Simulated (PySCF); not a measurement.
# Solver options tried on Fr⁻

Aim: find out which solver settings change the answer for Fr⁻.

Computed with PySCF 2.14.0. Level: each script names its method and basis.

3 further runs of the same task are left out: 2 for a known fault of the program, 1 that didn't finish.

## Step 1: The atom

Fr⁻: 1 atom, charge -1, spin multiplicity 1.

## Step 2: The base run

Contents of input.py:

```python
from pyscf import gto, scf, mp

mol = gto.M(
    atom='Fr 0 0 0',
    basis='jorge-tzp-dkh',
    charge=-1,
    spin=0,
    symmetry=True,
    verbose=4,
)
mf = scf.RHF(mol)
mf = mf.sfx2c1e()
mf.kernel()
mp.MP2(mf, frozen=34).kernel()
mf.dip_moment()
print('orbital energies (hartree):', mf.mo_energy[..., max(0, mol.nelec[1]-3):mol.nelec[0]+3].round(4))
```

Command:

```console
> OMP_NUM_THREADS=1 python input.py
```

Its log is not repeated here.

Base result: E(SCF) = -24230.012089 Eh, 7 cycles, E(MP2) − E(SCF) = -0.41813 Eh.

## Step 3: DIIS space 12

Run 1 changes DIIS space: default → 12.

Edit input.py of step 2 so:

```diff
@@ -12,2 +12,3 @@
 mf = mf.sfx2c1e()
+mf.diis_space = 12
 mf.kernel()
```

Command:

```console
> OMP_NUM_THREADS=1 python input.py
```

The program printed (excerpt; [...] marks lines left out):

```text
[lines on the frontier levels of each cycle are left out]
PySCF version 2.14.0

[INPUT] verbose = 4
[INPUT] num. atoms = 1
[INPUT] num. electrons = 88
[INPUT] charge = -1
[INPUT] spin (= nelec alpha-beta = 2S) = 0
[INPUT] symmetry True subgroup None
[INPUT] Mole.unit = angstrom
[INPUT] Symbol           X                Y                Z      unit          X                Y                Z       unit  Magmom
[INPUT]  1 Fr     0.000000000000   0.000000000000   0.000000000000 AA    0.000000000000   0.000000000000   0.000000000000 Bohr   0.0

nuclear repulsion = 0
point group symmetry = SO3
symmetry origin: [0. 0. 0.]
symmetry axis x: [1. 0. 0.]
symmetry axis y: [0. 1. 0.]
symmetry axis z: [0. 0. 1.]
num. orbitals of irrep s+0 = 10
num. orbitals of irrep p-1 = 6
num. orbitals of irrep p+0 = 6
num. orbitals of irrep p+1 = 6
num. orbitals of irrep d-2 = 5
num. orbitals of irrep d-1 = 5
num. orbitals of irrep d+0 = 5
num. orbitals of irrep d+1 = 5
num. orbitals of irrep d+2 = 5
num. orbitals of irrep f-3 = 2
num. orbitals of irrep f-2 = 2
num. orbitals of irrep f-1 = 2
num. orbitals of irrep f+0 = 2
num. orbitals of irrep f+1 = 2
num. orbitals of irrep f+2 = 2
num. orbitals of irrep f+3 = 2
number of shells = 23
number of NR pGTOs = 162
number of NR cGTOs = 67
basis = jorge-tzp-dkh
ecp = {}

******** <class 'pyscf.x2c.sfx2c1e.sfX2C1eSymAdaptedRHF'> ********
method = sfX2C1eSymAdaptedRHF
initial guess = minao
damping factor = 0
level_shift factor = 0
DIIS = <class 'pyscf.scf.diis.CDIIS'>
diis_start_cycle = 1
diis_space = 12
diis_damp = 0
SCF conv_tol = 1e-09
SCF conv_tol_grad = None
SCF max_cycles = 50
direct_scf = True
direct_scf_tol = 1e-13

******** <class 'pyscf.x2c.sfx2c1e.SpinFreeX2CHelper'> ********
approx = 1e
xuncontract = 1
Freeze 0 electrons in irreps []
    88 free electrons in irreps s+0 p-1 p+0 p+1 d-2 d-1 d+0 d+1 d+2 f-3 f-2 f-1 f+0 f+1 f+2 f+3
Set gradient conv threshold to 3.16228e-05
Initial guess from minao.
init E= -24218.6449421935
cycle= 1 E= -24229.978819287  delta_E= -11.3  |g|= 0.72  |ddm|= 2.41
cycle= 2 E= -24230.0085517244  delta_E= -0.0297  |g|= 0.174  |ddm|= 1.67
cycle= 3 E= -24230.0120171211  delta_E= -0.00347  |g|= 0.0213  |ddm|= 0.381
cycle= 4 E= -24230.0120860452  delta_E= -6.89e-05  |g|= 0.00174  |ddm|= 0.0752
cycle= 5 E= -24230.0120885039  delta_E= -2.46e-06  |g|= 8.69e-05  |ddm|= 0.0232
cycle= 6 E= -24230.0120885057  delta_E= -1.8e-09  |g|= 4.15e-06  |ddm|= 0.000471
cycle= 7 E= -24230.0120885057  delta_E= 1.82e-11  |g|= 3.93e-07  |ddm|= 3.49e-05
Extra cycle  E= -24230.0120885057  delta_E= -3.64e-12  |g|= 1.21e-07  |ddm|= 1.85e-06
converged SCF energy = -24230.0120885057

******** <class 'pyscf.mp.mp2.RMP2'> ********
nocc = 10, nmo = 33
frozen orbitals 34
E(RMP2) = -24230.4302147607  E_corr = -0.418126255049853
E(SCS-RMP2) = -24230.3715993335  E_corr = -0.359510827795121
E_corr(same-spin) = -0.164123859536195
E_corr(oppo-spin) = -0.254002395513658
Dipole moment(X, Y, Z, Debye): -0.00000, -0.00000, -0.00000
orbital energies (hartree): [-0.4752 -0.4752  0.0094  0.3421  0.3421  0.3421]
```

It took 3.4 s on 1 thread of Arm Neoverse N1, shared host.

Outcome: E(SCF) = -24230.012089 Eh (no change), 7 cycles, E(MP2) − E(SCF) = -0.41813 Eh.

## Step 4: Initial guess atom

Run 2 changes initial guess: minao → atom.

Edit input.py of step 2 so:

```diff
@@ -12,2 +12,3 @@
 mf = mf.sfx2c1e()
+mf.init_guess = 'atom'
 mf.kernel()
```

Command:

```console
> OMP_NUM_THREADS=1 python input.py
```

The program printed:

```text
PySCF version 2.14.0

[INPUT] verbose = 4
[INPUT] num. atoms = 1
[INPUT] num. electrons = 88
[INPUT] charge = -1
[INPUT] spin (= nelec alpha-beta = 2S) = 0
[INPUT] symmetry True subgroup None
[INPUT] Mole.unit = angstrom
[INPUT] Symbol           X                Y                Z      unit          X                Y                Z       unit  Magmom
[INPUT]  1 Fr     0.000000000000   0.000000000000   0.000000000000 AA    0.000000000000   0.000000000000   0.000000000000 Bohr   0.0

nuclear repulsion = 0
point group symmetry = SO3
symmetry origin: [0. 0. 0.]
symmetry axis x: [1. 0. 0.]
symmetry axis y: [0. 1. 0.]
symmetry axis z: [0. 0. 1.]
num. orbitals of irrep s+0 = 10
num. orbitals of irrep p-1 = 6
num. orbitals of irrep p+0 = 6
num. orbitals of irrep p+1 = 6
num. orbitals of irrep d-2 = 5
num. orbitals of irrep d-1 = 5
num. orbitals of irrep d+0 = 5
num. orbitals of irrep d+1 = 5
num. orbitals of irrep d+2 = 5
num. orbitals of irrep f-3 = 2
num. orbitals of irrep f-2 = 2
num. orbitals of irrep f-1 = 2
num. orbitals of irrep f+0 = 2
num. orbitals of irrep f+1 = 2
num. orbitals of irrep f+2 = 2
num. orbitals of irrep f+3 = 2
number of shells = 23
number of NR pGTOs = 162
number of NR cGTOs = 67
basis = jorge-tzp-dkh
ecp = {}

******** <class 'pyscf.x2c.sfx2c1e.sfX2C1eSymAdaptedRHF'> ********
method = sfX2C1eSymAdaptedRHF
initial guess = atom
damping factor = 0
level_shift factor = 0
DIIS = <class 'pyscf.scf.diis.CDIIS'>
diis_start_cycle = 1
diis_space = 8
diis_damp = 0
SCF conv_tol = 1e-09
SCF conv_tol_grad = None
SCF max_cycles = 50
direct_scf = True
direct_scf_tol = 1e-13

******** <class 'pyscf.x2c.sfx2c1e.SpinFreeX2CHelper'> ********
approx = 1e
xuncontract = 1
Freeze 0 electrons in irreps []
    88 free electrons in irreps s+0 p-1 p+0 p+1 d-2 d-1 d+0 d+1 d+2 f-3 f-2 f-1 f+0 f+1 f+2 f+3
Set gradient conv threshold to 3.16228e-05
Initial guess from superposition of atomic densities.
Spherically averaged atomic HF for {'Fr'}

******** <class 'pyscf.scf.atom_hf.AtomSphAverageRHF'> ********
method = AtomSphAverageRHF
initial guess = minao
damping factor = 0
level_shift factor = 0
DIIS = <class 'pyscf.scf.diis.CDIIS'>
diis_start_cycle = 1
diis_space = 8
diis_damp = 0
SCF conv_tol = 1e-09
SCF conv_tol_grad = None
SCF max_cycles = 50
direct_scf = True
direct_scf_tol = 1e-13
atom = Fr
Set gradient conv threshold to 3.16228e-05
Initial guess from minao.
init E= -16463.422192576
cycle= 1 E= -21888.430437891  delta_E= -5.43e+03  |g|=    0  |ddm|= 42.8
cycle= 2 E= -21888.6574269609  delta_E= -0.227  |g|=    0  |ddm|= 2.18
cycle= 3 E= -21888.6801556436  delta_E= -0.0227  |g|=    0  |ddm|= 1.53
cycle= 4 E= -21888.6825471101  delta_E= -0.00239  |g|=    0  |ddm|= 0.248
cycle= 5 E= -21888.68255054  delta_E= -3.43e-06  |g|=    0  |ddm|= 0.0439
cycle= 6 E= -21888.6825505664  delta_E= -2.64e-08  |g|=    0  |ddm|= 0.00347
cycle= 7 E= -21888.6825505666  delta_E= -2e-10  |g|=    0  |ddm|= 0.000338
Extra cycle  E= -21888.6825505665  delta_E= 1.06e-10  |g|=    0  |ddm|= 1.28e-05
Atomic HF for atom  Fr  converged. SCF energy = -21888.6825505665

init E= -23050.240520807
HOMO (s+0) = -0.08929715826192  LUMO (d+0) = 0.103594280672872  gap/eV = 5.24884
cycle= 1 E= -24229.7174888294  delta_E= -1.18e+03  |g|= 6.35  |ddm|= 43.4
HOMO (s+0) = 0.025265230379578  LUMO (d+0) = 0.386884013690463  gap/eV = 9.84015
cycle= 2 E= -24229.9836688401  delta_E= -0.266  |g|= 0.507  |ddm|= 3.72
HOMO (s+0) = 0.00658053079770915  LUMO (d+0) = 0.33121933534976  gap/eV = 8.83387
cycle= 3 E= -24230.0095199027  delta_E= -0.0259  |g|= 0.15  |ddm|= 1.32
HOMO (s+0) = 0.00965573893053517  LUMO (d+0) = 0.343068518212204  gap/eV = 9.07262
cycle= 4 E= -24230.0120712531  delta_E= -0.00255  |g|= 0.00526  |ddm|= 0.327
HOMO (s+0) = 0.00946495777861234  LUMO (d+0) = 0.34218693327509  gap/eV = 9.05383
cycle= 5 E= -24230.0120882138  delta_E= -1.7e-05  |g|= 0.000658  |ddm|= 0.0485
HOMO (s+0) = 0.00944689536059862  LUMO (d+0) = 0.342072593701662  gap/eV = 9.05121
cycle= 6 E= -24230.0120885048  delta_E= -2.91e-07  |g|= 4.69e-05  |ddm|= 0.00763
HOMO (s+0) = 0.00944708197177802  LUMO (d+0) = 0.342069413202329  gap/eV = 9.05111
cycle= 7 E= -24230.0120885057  delta_E= -8.91e-10  |g|= 3.92e-06  |ddm|= 0.000468
HOMO (s+0) = 0.00944686657408855  LUMO (d+0) = 0.342068435612994  gap/eV = 9.05109
Extra cycle  E= -24230.0120885057  delta_E= 1.82e-11  |g|= 1.27e-06  |ddm|= 8.66e-06
converged SCF energy = -24230.0120885057

******** <class 'pyscf.mp.mp2.RMP2'> ********
nocc = 10, nmo = 33
frozen orbitals 34
E(RMP2) = -24230.4302147652  E_corr = -0.418126259551975
E(SCS-RMP2) = -24230.3715993376  E_corr = -0.359510831896468
E_corr(same-spin) = -0.164123861037579
E_corr(oppo-spin) = -0.254002398514396
Dipole moment(X, Y, Z, Debye): -0.00000, -0.00000, -0.00000
orbital energies (hartree): [-0.4752 -0.4752  0.0094  0.3421  0.3421  0.3421]
```

It took 5.1 s on 1 thread of Arm Neoverse N1, shared host.

Result: E(SCF) = -24230.012089 Eh (no change), 7 cycles, E(MP2) − E(SCF) = -0.41813 Eh.

## Step 5: Initial guess 1e

Run 3 changes initial guess: minao → 1e.

Edit input.py of step 2 so:

```diff
@@ -12,2 +12,3 @@
 mf = mf.sfx2c1e()
+mf.init_guess = '1e'
 mf.kernel()
```

Command:

```console
> OMP_NUM_THREADS=1 python input.py
```

The program printed:

```text
PySCF version 2.14.0

[INPUT] verbose = 4
[INPUT] num. atoms = 1
[INPUT] num. electrons = 88
[INPUT] charge = -1
[INPUT] spin (= nelec alpha-beta = 2S) = 0
[INPUT] symmetry True subgroup None
[INPUT] Mole.unit = angstrom
[INPUT] Symbol           X                Y                Z      unit          X                Y                Z       unit  Magmom
[INPUT]  1 Fr     0.000000000000   0.000000000000   0.000000000000 AA    0.000000000000   0.000000000000   0.000000000000 Bohr   0.0

nuclear repulsion = 0
point group symmetry = SO3
symmetry origin: [0. 0. 0.]
symmetry axis x: [1. 0. 0.]
symmetry axis y: [0. 1. 0.]
symmetry axis z: [0. 0. 1.]
num. orbitals of irrep s+0 = 10
num. orbitals of irrep p-1 = 6
num. orbitals of irrep p+0 = 6
num. orbitals of irrep p+1 = 6
num. orbitals of irrep d-2 = 5
num. orbitals of irrep d-1 = 5
num. orbitals of irrep d+0 = 5
num. orbitals of irrep d+1 = 5
num. orbitals of irrep d+2 = 5
num. orbitals of irrep f-3 = 2
num. orbitals of irrep f-2 = 2
num. orbitals of irrep f-1 = 2
num. orbitals of irrep f+0 = 2
num. orbitals of irrep f+1 = 2
num. orbitals of irrep f+2 = 2
num. orbitals of irrep f+3 = 2
number of shells = 23
number of NR pGTOs = 162
number of NR cGTOs = 67
basis = jorge-tzp-dkh
ecp = {}

******** <class 'pyscf.x2c.sfx2c1e.sfX2C1eSymAdaptedRHF'> ********
method = sfX2C1eSymAdaptedRHF
initial guess = 1e
damping factor = 0
level_shift factor = 0
DIIS = <class 'pyscf.scf.diis.CDIIS'>
diis_start_cycle = 1
diis_space = 8
diis_damp = 0
SCF conv_tol = 1e-09
SCF conv_tol_grad = None
SCF max_cycles = 50
direct_scf = True
direct_scf_tol = 1e-13

******** <class 'pyscf.x2c.sfx2c1e.SpinFreeX2CHelper'> ********
approx = 1e
xuncontract = 1
Freeze 0 electrons in irreps []
    88 free electrons in irreps s+0 p-1 p+0 p+1 d-2 d-1 d+0 d+1 d+2 f-3 f-2 f-1 f+0 f+1 f+2 f+3
Set gradient conv threshold to 3.16228e-05
Initial guess from hcore.
HOMO (f+0) = -71.8167270172972  LUMO (f+2) = -71.8167270173033  gap/eV = -0.00000

WARN: f+1 LUMO -71.8167270172981 < system HOMO -71.8167270172972

WARN: f+2 LUMO -71.8167270173033 < system HOMO -71.8167270172972

WARN: f+3 LUMO -71.8167270172959 < system HOMO -71.8167270172972

init E= -24189.2020886086
HOMO (s+0) = 0.659253753062757  LUMO (d-2) = 1.20332359204917  gap/eV = 14.80489
cycle= 1 E= -24162.1099172139  delta_E= 27.1  |g|= 13.3  |ddm|=  122
HOMO (f-1) = -4.87816274862169  LUMO (f+2) = -4.87755489934082  gap/eV = 0.01654

WARN: f+1 LUMO -4.87747504428349 < system HOMO -4.87816274862169

WARN: f+2 LUMO -4.87755489934082 < system HOMO -4.87816274862169

WARN: f+3 LUMO -4.87726448903888 < system HOMO -4.87816274862169

cycle= 2 E= -24202.0397050336  delta_E= -39.9  |g|= 7.01  |ddm|=   45
HOMO (s+0) = 0.107866738687344  LUMO (d+1) = 0.289157478709611  gap/eV = 4.93317
cycle= 3 E= -24229.4471966446  delta_E= -27.4  |g|= 1.66  |ddm|= 35.6
HOMO (s+0) = 0.0320945863155142  LUMO (d+2) = 0.363657937617214  gap/eV = 9.02230
cycle= 4 E= -24229.895856326  delta_E= -0.449  |g|= 0.733  |ddm|=  1.8
HOMO (s+0) = 0.0087878939688899  LUMO (d-1) = 0.336030039422844  gap/eV = 8.90471
cycle= 5 E= -24230.0118634912  delta_E= -0.116  |g|= 0.0403  |ddm|= 1.74
HOMO (s+0) = 0.00897799744982475  LUMO (d-1) = 0.341247744483286  gap/eV = 9.04152
cycle= 6 E= -24230.0120869024  delta_E= -0.000223  |g|= 0.00316  |ddm|= 0.119
HOMO (s+0) = 0.00946493307003538  LUMO (d-1) = 0.342232375149386  gap/eV = 9.05506
cycle= 7 E= -24230.0120880423  delta_E= -1.14e-06  |g|= 0.00163  |ddm|= 0.0085
HOMO (s+0) = 0.00945562445057768  LUMO (d+1) = 0.342084164730295  gap/eV = 9.05128
cycle= 8 E= -24230.0120884997  delta_E= -4.57e-07  |g|= 0.000193  |ddm|= 0.00397
HOMO (s+0) = 0.00944669098993489  LUMO (d-1) = 0.342067408979427  gap/eV = 9.05107
cycle= 9 E= -24230.0120885057  delta_E= -5.99e-09  |g|= 4.14e-06  |ddm|= 0.000469
HOMO (s+0) = 0.00944684761017567  LUMO (d+0) = 0.342068283827626  gap/eV = 9.05109
cycle= 10 E= -24230.0120885056  delta_E= 2.55e-11  |g|= 4.37e-07  |ddm|= 5.16e-05
HOMO (s+0) = 0.0094468833598973  LUMO (d-1) = 0.342068457415986  gap/eV = 9.05109
Extra cycle  E= -24230.0120885057  delta_E= -2.91e-11  |g|= 1.33e-07  |ddm|= 4.9e-06
converged SCF energy = -24230.0120885057

******** <class 'pyscf.mp.mp2.RMP2'> ********
nocc = 10, nmo = 33
frozen orbitals 34
E(RMP2) = -24230.4302147463  E_corr = -0.418126240622096
E(SCS-RMP2) = -24230.3715993211  E_corr = -0.359510815420449
E_corr(same-spin) = -0.164123853837769
E_corr(oppo-spin) = -0.254002386784328
Dipole moment(X, Y, Z, Debye): -0.00000, -0.00000, -0.00000
orbital energies (hartree): [-0.4752 -0.4752  0.0094  0.3421  0.3421  0.3421]
```

Wall time 3.6 s (1 thread of Arm Neoverse N1, shared host).

Result: E(SCF) = -24230.012089 Eh (no change), 10 cycles, E(MP2) − E(SCF) = -0.41813 Eh.

## Step 6: Level shift 1 hartree

Run 4 changes level shift: none → 1 hartree.

Edit input.py of step 2 so:

```diff
@@ -12,2 +12,3 @@
 mf = mf.sfx2c1e()
+mf.level_shift = 1.0
 mf.kernel()
```

Command:

```console
> OMP_NUM_THREADS=1 python input.py
```

The program printed:

```text
PySCF version 2.14.0

[INPUT] verbose = 4
[INPUT] num. atoms = 1
[INPUT] num. electrons = 88
[INPUT] charge = -1
[INPUT] spin (= nelec alpha-beta = 2S) = 0
[INPUT] symmetry True subgroup None
[INPUT] Mole.unit = angstrom
[INPUT] Symbol           X                Y                Z      unit          X                Y                Z       unit  Magmom
[INPUT]  1 Fr     0.000000000000   0.000000000000   0.000000000000 AA    0.000000000000   0.000000000000   0.000000000000 Bohr   0.0

nuclear repulsion = 0
point group symmetry = SO3
symmetry origin: [0. 0. 0.]
symmetry axis x: [1. 0. 0.]
symmetry axis y: [0. 1. 0.]
symmetry axis z: [0. 0. 1.]
num. orbitals of irrep s+0 = 10
num. orbitals of irrep p-1 = 6
num. orbitals of irrep p+0 = 6
num. orbitals of irrep p+1 = 6
num. orbitals of irrep d-2 = 5
num. orbitals of irrep d-1 = 5
num. orbitals of irrep d+0 = 5
num. orbitals of irrep d+1 = 5
num. orbitals of irrep d+2 = 5
num. orbitals of irrep f-3 = 2
num. orbitals of irrep f-2 = 2
num. orbitals of irrep f-1 = 2
num. orbitals of irrep f+0 = 2
num. orbitals of irrep f+1 = 2
num. orbitals of irrep f+2 = 2
num. orbitals of irrep f+3 = 2
number of shells = 23
number of NR pGTOs = 162
number of NR cGTOs = 67
basis = jorge-tzp-dkh
ecp = {}

******** <class 'pyscf.x2c.sfx2c1e.sfX2C1eSymAdaptedRHF'> ********
method = sfX2C1eSymAdaptedRHF
initial guess = minao
damping factor = 0
level_shift factor = 1.0
DIIS = <class 'pyscf.scf.diis.CDIIS'>
diis_start_cycle = 1
diis_space = 8
diis_damp = 0
SCF conv_tol = 1e-09
SCF conv_tol_grad = None
SCF max_cycles = 50
direct_scf = True
direct_scf_tol = 1e-13

******** <class 'pyscf.x2c.sfx2c1e.SpinFreeX2CHelper'> ********
approx = 1e
xuncontract = 1
Freeze 0 electrons in irreps []
    88 free electrons in irreps s+0 p-1 p+0 p+1 d-2 d-1 d+0 d+1 d+2 f-3 f-2 f-1 f+0 f+1 f+2 f+3
Set gradient conv threshold to 3.16228e-05
Initial guess from minao.
init E= -24218.6449421935
HOMO (s+0) = 0.394202637570041  LUMO (d+0) = 1.10282414827783  gap/eV = 19.28257
cycle= 1 E= -24229.9828885596  delta_E= -11.3  |g|= 0.702  |ddm|= 2.18
HOMO (s+0) = 0.0166440906769629  LUMO (d+0) = 1.35889165076047  gap/eV = 36.52442
cycle= 2 E= -24230.0085334879  delta_E= -0.0256  |g|= 0.0871  |ddm|= 0.759
HOMO (s+0) = 0.0122999584155212  LUMO (d+0) = 1.34991071037696  gap/eV = 36.39824
cycle= 3 E= -24230.0104989639  delta_E= -0.00197  |g|= 0.0409  |ddm|= 0.33
HOMO (s+0) = 0.0107522043049841  LUMO (d+0) = 1.3460185588404  gap/eV = 36.33445
cycle= 4 E= -24230.0113161908  delta_E= -0.000817  |g|= 0.0266  |ddm|= 0.206
HOMO (s+0) = 0.0099736440778746  LUMO (d+0) = 1.34362560903564  gap/eV = 36.29052
cycle= 5 E= -24230.0117480828  delta_E= -0.000432  |g|= 0.0174  |ddm|= 0.153
HOMO (s+0) = 0.00964424534838493  LUMO (d+0) = 1.34263650051966  gap/eV = 36.27257
cycle= 6 E= -24230.0119471163  delta_E= -0.000199  |g|= 0.0113  |ddm|= 0.11
HOMO (s+0) = 0.00954419800937889  LUMO (d+0) = 1.34235946261872  gap/eV = 36.26775
cycle= 7 E= -24230.0120316662  delta_E= -8.45e-05  |g|= 0.00721  |ddm|= 0.0744
HOMO (s+0) = 0.00947485043419682  LUMO (d+0) = 1.34211503800619  gap/eV = 36.26299
cycle= 8 E= -24230.0120657267  delta_E= -3.41e-05  |g|= 0.00458  |ddm|= 0.0482
HOMO (s+0) = 0.00945462942204478  LUMO (d+0) = 1.34208183507073  gap/eV = 36.26263
cycle= 9 E= -24230.0120793697  delta_E= -1.36e-05  |g|= 0.00292  |ddm|= 0.0304
HOMO (s+0) = 0.00945247674750527  LUMO (d+0) = 1.34207323348735  gap/eV = 36.26246
cycle= 10 E= -24230.0120848383  delta_E= -5.47e-06  |g|= 0.00186  |ddm|= 0.019
HOMO (s+0) = 0.0094486735528112  LUMO (d+0) = 1.34207017957229  gap/eV = 36.26248
cycle= 11 E= -24230.012087033  delta_E= -2.19e-06  |g|= 0.00118  |ddm|= 0.012
HOMO (s+0) = 0.00944770059749156  LUMO (d+0) = 1.34206877513534  gap/eV = 36.26247
cycle= 12 E= -24230.0120879141  delta_E= -8.81e-07  |g|= 0.000751  |ddm|= 0.00762
HOMO (s+0) = 0.00944717299846598  LUMO (d+0) = 1.34206851614926  gap/eV = 36.26247
cycle= 13 E= -24230.0120882681  delta_E= -3.54e-07  |g|= 0.000477  |ddm|= 0.00483
HOMO (s+0) = 0.00944703895156263  LUMO (d+0) = 1.34206855446307  gap/eV = 36.26248
cycle= 14 E= -24230.0120884103  delta_E= -1.42e-07  |g|= 0.000303  |ddm|= 0.00306
HOMO (s+0) = 0.00944694518618894  LUMO (d+0) = 1.34206853521496  gap/eV = 36.26248
cycle= 15 E= -24230.0120884674  delta_E= -5.71e-08  |g|= 0.000192  |ddm|= 0.00194
HOMO (s+0) = 0.0094469128243142  LUMO (d+0) = 1.3420685042604  gap/eV = 36.26248
cycle= 16 E= -24230.0120884903  delta_E= -2.29e-08  |g|= 0.000122  |ddm|= 0.00123
HOMO (s+0) = 0.00944690047741026  LUMO (d+0) = 1.34206849852964  gap/eV = 36.26248
cycle= 17 E= -24230.0120884995  delta_E= -9.21e-09  |g|= 7.71e-05  |ddm|= 0.000777
HOMO (s+0) = 0.00944689520848474  LUMO (d+0) = 1.34206849603696  gap/eV = 36.26248
cycle= 18 E= -24230.0120885032  delta_E= -3.69e-09  |g|= 4.89e-05  |ddm|= 0.000492
HOMO (s+0) = 0.00944689133963106  LUMO (d+0) = 1.34206849368825  gap/eV = 36.26248
cycle= 19 E= -24230.0120885047  delta_E= -1.49e-09  |g|= 3.1e-05  |ddm|= 0.000312
HOMO (s+0) = 0.00944689085250006  LUMO (d+0) = 1.34206849375538  gap/eV = 36.26248
cycle= 20 E= -24230.0120885053  delta_E= -5.86e-10  |g|= 1.96e-05  |ddm|= 0.000197
HOMO (s+0) = 0.00944752675380967  LUMO (d+0) = 0.342071465396408  gap/eV = 9.05116
Extra cycle  E= -24230.0120885056  delta_E= -3.57e-10  |g|= 5.98e-06  |ddm|= 0.000272
converged SCF energy = -24230.0120885056

******** <class 'pyscf.mp.mp2.RMP2'> ********
nocc = 10, nmo = 33
frozen orbitals 34
E(RMP2) = -24230.4302152001  E_corr = -0.418126694491723
E(SCS-RMP2) = -24230.3715997055  E_corr = -0.359511199846768
E_corr(same-spin) = -0.164124038703807
E_corr(oppo-spin) = -0.254002655787916
Dipole moment(X, Y, Z, Debye): -0.00000, -0.00000, -0.00000
orbital energies (hartree): [-0.4752 -0.4752  0.0094  0.3421  0.3421  0.3421]
```

Wall time 3.7 s (1 thread of Arm Neoverse N1, shared host).

Outcome: E(SCF) = -24230.012089 Eh (no change), 20 cycles, E(MP2) − E(SCF) = -0.41813 Eh.

## Step 7: Comparison

```
                  run  E(SCF) (hartree)  from base (eV)  cycles  gap (eV)                            after the SCF
                 base     -24230.012089               0       7      9.05  MP2 correlation -11.378 eV, core frozen
        DIIS space 12     -24230.012089          0.0000       7      9.05  MP2 correlation -11.378 eV, core frozen
   initial guess atom     -24230.012089          0.0000       7      9.05  MP2 correlation -11.378 eV, core frozen
     initial guess 1e     -24230.012089          0.0000      10      9.05  MP2 correlation -11.378 eV, core frozen
level shift 1 hartree     -24230.012089          0.0000      20      9.05  MP2 correlation -11.378 eV, core frozen
```

Wall time on 1 thread of Arm Neoverse N1, shared host, start-up included: base 3.3 s; DIIS space 12 3.4 s; initial guess atom 5.1 s; initial guess 1e 3.6 s; level shift 1 hartree 3.7 s.

Distance from each run's final energy (log10 hartree) by cycle:

```
                  run  cycle 1  cycle 2  cycle 3  cycle 5  cycle 8  cycle 12
                 base     -1.5     -2.5     -4.1     -8.7     done      done
        DIIS space 12     -1.5     -2.5     -4.1     -8.7     done      done
   initial guess atom     -0.5     -1.5     -2.6     -6.5     done      done
     initial guess 1e      1.8      1.4     -0.2     -3.6     -8.2      done
level shift 1 hartree     -1.5     -2.4     -2.8     -3.5     -4.6      -6.2
```

In words: The highest filled level of this anion is positive: the basis lacks diffuse functions or the electron is not bound, so these numbers hang on the basis. The SCF energy stays the same, to the digits that matter, with DIIS space 12 or initial guess atom or initial guess 1e or level shift 1 hartree. The base needs 7 cycles and the run with level shift 1 hartree needs 20. The cycles with DIIS space 12 repeat those of the base digit for digit, so the setting never acted.
